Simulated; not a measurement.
# Cu3Pd: the cost of one run

Computed with an electronic-structure code (DFT PBE, scalar-relativistic, plane waves, PAW, unless a step's input says otherwise).

1 further run of the same task is left out (set aside as unsound or not needed).

**1. The structure to begin with**

The structure is cubic, space group Pm-3m (No. 221). The conventional cell has a = 3.722 Å, b = 3.722 Å, c = 3.722 Å, α = 90.00°, β = 90.00°, γ = 90.00°. Around Cu (site symmetry 4/mmm) lie 8 Cu at 2.63 Å and 4 Pd at 2.63 Å. Around Pd (site symmetry m-3m) lie 12 Cu at 2.63 Å.

As a file:

```cif
data_structure
_symmetry_space_group_name_H-M 'P 1'
_symmetry_Int_Tables_number 1
_cell_length_a 3.7220
_cell_length_b 3.7220
_cell_length_c 3.7220
_cell_angle_alpha 90.000
_cell_angle_beta 90.000
_cell_angle_gamma 90.000
_cell_volume 51.56
loop_
_atom_site_label
_atom_site_type_symbol
_atom_site_fract_x
_atom_site_fract_y
_atom_site_fract_z
_atom_site_occupancy
Cu1 Cu 0.00000 0.50000 0.50000 1
Cu2 Cu 0.50000 0.00000 0.50000 1
Cu3 Cu 0.50000 0.50000 0.00000 1
Pd1 Pd 0.00000 0.00000 0.00000 1
```

The structure comes from the Crystallography Open Database.

**2. Functional and cell changed: PBEsol**

Against the listed cell: strain xx, yy, zz, yz, xz, xy = -0.4, -0.4, -0.4, +0.0, +0.0, +0.0 %.

input.yaml

```yaml
crystal:
  lattice:
    - [3.70740976, 0.0, 0.0]
    - [0.0, 3.70740976, 0.0]
    - [0.0, 0.0, 3.70740976]
  atoms:
    - { symbol: Cu, position: [0.0, 0.5, 0.5] }
    - { symbol: Cu, position: [0.5, 0.0, 0.5] }
    - { symbol: Cu, position: [0.5, 0.5, 0.0] }
    - { symbol: Pd, position: [0.0, 0.0, 0.0] }
basis:
  ecutwfc: 420
kpoints:
  mp_grid: { grid: [12, 12, 12] }
hamiltonian:
  xc: pbesol
scf:
  occupations: { method: gaussian, width: 0.1 }
output:
  forces: true
  stress: true
  eigenvalues: true
```

**Question.** How long does this run take on 1 thread of an x86-64 CPU, shared host, and how much memory does it need?

About 4.8 s, with a peak of 0.48 GiB.
